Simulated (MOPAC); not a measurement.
**A workflow on C2H5AlO2 (SMILES C1O[CH2][AlH][O]1)**

We compute a geometry optimisation (singlet C2H5AlO2, AM1), then vibrational wavenumbers (singlet C2H5AlO2, AM1), then energy and one-electron properties (singlet C2H5AlO2, AM1), then the excited states (singlet C2H5AlO2, INDO/S(6 orbitals)), then the energy (doublet [C2H5AlO2]−, AM1), then a geometry optimisation (doublet [C2H5AlO2]−, AM1) of C2H5AlO2. 

The results are computed with MOPAC 23.2.5.

6 further runs of the same task are left out: 6 set aside as unsound or not needed.

## Step 1: The molecule

The species is C2H5AlO2 (10 atoms), meant as a singlet with charge 0. SMILES: `C1O[CH2][AlH][O]1`. All atoms were displaced at random from a relaxed shape. The run starts from this shape.

Bond lengths: C1–O2 1.415 Å, O2–C3 1.461 Å, C3–Al4 2.051 Å, C1–O5 1.369 Å, Al4–O5 1.710 Å, C1–H6 1.045 Å, C1–H7 1.080 Å, C3–H8 1.060 Å, C3–H9 1.089 Å, Al4–H10 1.539 Å. Some angles: C1–O2–C3 114.2°, O2–C1–O5 106.9°, O2–C3–Al4 75.4°, C3–Al4–O5 94.6°, C1–O5–Al4 103.0°, O2–C1–H6 110.2°, O2–C1–H7 107.1°, O5–C1–H6 113.0°, O5–C1–H7 108.9°, O2–C3–H8 109.1°.

## Step 2: A geometry optimisation at AM1 (COSMO water) (run 1)

mol.mop

```
PRECISE CYCLES=300 BFGS EPS=78.4 GNORM=0.01 AM1 AUX(PRECISION=9) THREADS=1
C2H5AlO2

C -1.063040 1 0.636192 1 -0.174820 1
O -0.544396 1 -0.667741 1 0.008324 1
C 0.608245 1 -0.734419 1 0.904097 1
Al 1.274791 1 0.329142 1 -0.717389 1
O -0.072503 1 1.381644 1 -0.755574 1
H -1.385889 1 1.027685 1 0.739148 1
H -1.890128 1 0.554682 1 -0.864691 1
H 0.307831 1 -0.441213 1 1.877639 1
H 0.790297 1 -1.807852 1 0.909660 1
H 2.007495 1 -0.235942 1 -1.946977 1
```

On the command line:

```bash
mopac mol.mop
```

mol.out:

```text
MOPAC v23.2.5
AM1 CALCULATION RESULTS
[...]
 *  GNORM      - EXIT WHEN GRADIENT NORM DROPS BELOW 0.010
[...]
           Empirical Formula: C2 H5 O2 Al  =    10 atoms
      MOLECULAR POINT GROUP   :   C1
[...]
 CYCLE:     1 TIME:   0.016 TIME LEFT:  2.00D  GRAD.:   106.563 HEAT: -75.21544
[...]
 CYCLE:    33 TIME:   0.039 TIME LEFT:  2.00D  GRAD.:     0.965 HEAT: -107.6804
[...]
     SCF FIELD WAS ACHIEVED
[...]
          FINAL HEAT OF FORMATION =       -107.68041 KCAL/MOL =    -450.53485 KJ/MOL
          VAN DER WAALS AREA      =        116.35 SQUARE ANGSTROMS
          DIELECTRIC ENERGY       =         -0.29201 EV
          COSMO AREA              =        116.35 SQUARE ANGSTROMS
          COSMO VOLUME            =        106.96 CUBIC ANGSTROMS
          GRADIENT NORM           =          0.95170          =       0.30095 PER ATOM
          IONIZATION POTENTIAL    =         10.190207 EV
          HOMO LUMO ENERGIES (EV) =        -10.190 -0.173
          NO. OF FILLED LEVELS    =         14
          MOLECULAR WEIGHT        =         88.0418         POINT GROUP:  C1
[...]
                             CARTESIAN COORDINATES
   1    C       -1.191603695     0.698835270    -0.043697423
   2    O       -0.841540697    -0.546853033     0.556161773
   3    C        0.575293638    -0.765534874     0.676750060
   4   Al        1.305305625     0.305696188    -0.547276381
   5    O       -0.184127040     1.122321245    -0.909347917
   6    H       -1.351121808     1.471569943     0.758418694
   7    H       -2.130870569     0.508216658    -0.633911067
   8    H        0.860119039    -0.538234127     1.738367528
   9    H        0.706154549    -1.866105705     0.504739104
  10    H        2.510216191     0.598880521    -1.214070980
           Empirical Formula: C2 H5 O2 Al  =    10 atoms
[...]
              NET ATOMIC CHARGES AND DIPOLE CONTRIBUTIONS
  ATOM NO.   TYPE          CHARGE      No. of ELECS.   s-Pop       p-Pop
    1          C           0.118085        3.8819     1.24460     2.63732
    2          O          -0.350564        6.3506     1.88011     4.47045
    3          C          -0.255665        4.2557     1.26334     2.99233
    4         Al           0.630805        2.3692     0.97752     1.39168
    5          O          -0.479492        6.4795     1.85705     4.62244
    6          H           0.081160        0.9188     0.91884
    7          H           0.110085        0.8899     0.88992
    8          H           0.094117        0.9059     0.90588
    9          H           0.113387        0.8866     0.88661
   10          H          -0.061918        1.0619     1.06192
 DIPOLE           X         Y         Z       TOTAL
 POINT-CHG.     2.787     0.003     0.026     2.787
 HYBRID        -0.659    -0.046     0.469     0.811
 SUM            2.128    -0.043     0.495     2.185
[...]
 * JOB ENDED NORMALLY *
[...]
```

It took 0.54 s on 1 thread of Arm Neoverse N1, shared host.

The path in brief:

```csv
step,energy from the first frame kept (eV),largest force (eV/Å)
0,0.0000,2.6509
2,-0.4716,1.8937
4,-0.7216,2.1133
6,-1.0268,0.8261
8,-1.2464,0.8662
10,-1.3115,0.4374
12,-1.3560,0.3680
14,-1.3743,0.2585
16,-1.3914,0.2839
18,-1.4033,0.1574
20,-1.4054,0.0819
22,-1.4071,0.0301
24,-1.4073,0.0258
26,-1.4076,0.0299
28,-1.4077,0.0276
30,-1.4078,0.0254
32,-1.4078,0.0250
```

After the run. Bond lengths: C1–O2 1.426 Å, O2–C3 1.439 Å, C3–Al4 1.783 Å, C1–O5 1.394 Å, Al4–O5 1.737 Å, C1–H6 1.125 Å, C1–H7 1.126 Å, C3–H8 1.122 Å, C3–H9 1.122 Å, Al4–H10 1.408 Å. Some angles: C1–O2–C3 114.2°, O2–C1–O5 110.4°, O2–C3–Al4 104.7°, C3–Al4–O5 94.3°, C1–O5–Al4 110.3°, O2–C1–H6 109.6°, O2–C1–H7 106.1°, O5–C1–H6 109.7°, O5–C1–H7 109.2°, O2–C3–H8 107.4°.

## Step 3: Vibrational wavenumbers at AM1 (COSMO water) (run 2)

input.mop

```
AM1 SINGLET THERMO(250,350,50) FORCE EPS=78.4 THREADS=1 AUX(PRECISION=6)
C2H5AlO2

C     -1.191604 1     0.698835 1    -0.043697 1
O     -0.841541 1    -0.546853 1     0.556162 1
C      0.575294 1    -0.765535 1     0.676750 1
Al     1.305306 1     0.305696 1    -0.547276 1
O     -0.184127 1     1.122321 1    -0.909348 1
H     -1.351122 1     1.471570 1     0.758419 1
H     -2.130871 1     0.508217 1    -0.633911 1
H      0.860119 1    -0.538234 1     1.738368 1
H      0.706155 1    -1.866106 1     0.504739 1
H      2.510216 1     0.598881 1    -1.214071 1
```

On the command line:

```bash
mopac input.mop
```

input.out:

```text
MOPAC v23.2.5
AM1 CALCULATION RESULTS
[...]
           Empirical Formula: C2 H5 O2 Al  =    10 atoms
      MOLECULAR POINT GROUP   :   C1
[...]
 DIPOLE           X         Y         Z       TOTAL
 POINT-CHG.     0.692     2.699    -0.003     2.786
 HYBRID         0.076    -0.695     0.410     0.810
 SUM            0.768     2.004     0.407     2.185
          GRADIENT NORM =   0.99462
[...]
          ZERO POINT ENERGY      46.000 KCAL/MOL
[...]
 FREQUENCY           126.02         C  1 -- O  2         +16.5% (388.0%)      0.0%
[...]
 FREQUENCY           203.75         C  3 -- H  9         +13.1% (171.2%)     84.1%
[...]
 FREQUENCY          3034.35         C  3 -- H  8         +45.5% ( 69.5%)     98.8%
[...]
 FREQUENCY          3035.57         C  1 -- H  6         +47.3% ( 70.9%)     99.1%
[...]
 FREQUENCY          3083.44         C  1 -- H  7         +66.1% ( 80.6%)     98.1%
[...]
 FREQUENCY          3104.20         C  3 -- H  9         +64.3% ( 79.0%)     98.2%
[...]
   TEMP. (K)   PARTITION FUNCTION   H.O.F.    ENTHALPY  HEAT CAPACITY ENTROPY
                                   KCAL/MOL   CAL/MOLE    CAL/K/MOL  CAL/K/MOL
 298.00  VIB.     0.5158D+01                  1473.6601    11.7170     8.2051
         ROT.     0.8534D+05                   888.2803     2.9808    25.5443
         INT.     0.4401D+06                  2361.9404    14.6978    33.7494
         TRA.     0.7987D+27                  1480.4672     4.9680    39.3361
         TOT.                     -107.681    3842.4076    19.6658    73.0855
 250.00  VIB.     0.3498D+01                   971.4017     9.2240     6.3738
         ROT.     0.6557D+05                   745.2016     2.9808    25.0208
[...]
           FORCE CONSTANT IN CARTESIAN COORDINATES (Millidynes/A)
    ATOM   CHEMICAL       X               Y               Z
   NUMBER   SYMBOL  FORCE CONSTANT  FORCE CONSTANT  FORCE CONSTANT
      1       C        8.720571       10.276713        8.155295
      2       O        8.675933        7.736867        1.044001
      3       C        8.176161        6.743779        6.767678
      4      Al        5.064124        7.526963        1.615162
      5       O        5.365484        8.495863        2.297508
      6       H        1.394410        0.848572        4.676917
      7       H        1.273158        3.745701        1.941387
      8       H        1.046307        1.005930        4.621109
      9       H        3.857185        0.852334        2.045124
     10       H        0.247739        1.915663        0.367994
[...]
 * JOB ENDED NORMALLY *
[...]
```

It took 0.38 s on 1 thread of Arm Neoverse N1, shared host.

## Step 4: Energy and one-electron properties at AM1 (COSMO water) (run 3)

run.mop

```
am1 enpart 1scf super eps=78.4 charge=0 vectors aux(precision=6) t=10m threads=1
C2H5AlO2 properties
C1O[CH2][AlH][O]1
C     -1.191604 +1     0.698835 +1    -0.043697 +1
O     -0.841541 +1    -0.546853 +1     0.556162 +1
C      0.575294 +1    -0.765535 +1     0.676750 +1
Al     1.305306 +1     0.305696 +1    -0.547276 +1
O     -0.184127 +1     1.122321 +1    -0.909348 +1
H     -1.351122 +1     1.471570 +1     0.758419 +1
H     -2.130871 +1     0.508217 +1    -0.633911 +1
H      0.860119 +1    -0.538234 +1     1.738368 +1
H      0.706155 +1    -1.866106 +1     0.504739 +1
H      2.510216 +1     0.598881 +1    -1.214071 +1
```

On the command line:

```bash
mopac run.mop
```

run.out:

```text
MOPAC v23.2.5
AM1 CALCULATION RESULTS
[...]
           Empirical Formula: C2 H5 O2 Al  =    10 atoms
      MOLECULAR POINT GROUP   :   C1
[...]
     SCF FIELD WAS ACHIEVED
[...]
          FINAL HEAT OF FORMATION =       -107.68042 KCAL/MOL =    -450.53486 KJ/MOL
          VAN DER WAALS AREA      =        116.35 SQUARE ANGSTROMS
          DIELECTRIC ENERGY       =         -0.29199 EV
          COSMO AREA              =        116.35 SQUARE ANGSTROMS
          COSMO VOLUME            =        106.96 CUBIC ANGSTROMS
          IONIZATION POTENTIAL    =         10.190234 EV
          HOMO LUMO ENERGIES (EV) =        -10.190 -0.173
          NO. OF FILLED LEVELS    =         14
          MOLECULAR WEIGHT        =         88.0418         POINT GROUP:  C1
[...]
                             CARTESIAN COORDINATES
   1    C       -1.191604000     0.698835000    -0.043697000
   2    O       -0.841541000    -0.546853000     0.556162000
   3    C        0.575294000    -0.765535000     0.676750000
   4   Al        1.305306000     0.305696000    -0.547276000
   5    O       -0.184127000     1.122321000    -0.909348000
   6    H       -1.351122000     1.471570000     0.758419000
   7    H       -2.130871000     0.508217000    -0.633911000
   8    H        0.860119000    -0.538234000     1.738368000
   9    H        0.706155000    -1.866106000     0.504739000
  10    H        2.510216000     0.598881000    -1.214071000
           Empirical Formula: C2 H5 O2 Al  =    10 atoms
[...]
              NET ATOMIC CHARGES AND DIPOLE CONTRIBUTIONS
  ATOM NO.   TYPE          CHARGE      No. of ELECS.   s-Pop       p-Pop
    1          C           0.118078        3.8819     1.24460     2.63732
    2          O          -0.350554        6.3506     1.88012     4.47044
    3          C          -0.255657        4.2557     1.26333     2.99232
    4         Al           0.630754        2.3692     0.97753     1.39172
    5          O          -0.479478        6.4795     1.85705     4.62243
    6          H           0.081166        0.9188     0.91883
    7          H           0.110086        0.8899     0.88991
    8          H           0.094124        0.9059     0.90588
    9          H           0.113389        0.8866     0.88661
   10          H          -0.061909        1.0619     1.06191
 DIPOLE           X         Y         Z       TOTAL
 POINT-CHG.     2.787     0.003     0.026     2.787
 HYBRID        -0.659    -0.046     0.469     0.810
 SUM            2.127    -0.043     0.495     2.185
[...]
 * JOB ENDED NORMALLY *
[...]
```

Wall time 0.04 s (1 thread of Arm Neoverse N1, shared host).

Atomic charges (e):

```csv
atom,program's own
C1,+0.118
O2,-0.351
C3,-0.256
Al4,+0.631
O5,-0.479
H6,+0.081
H7,+0.110
H8,+0.094
H9,+0.113
H10,-0.062
```

(Continued in part 2 of 2.)
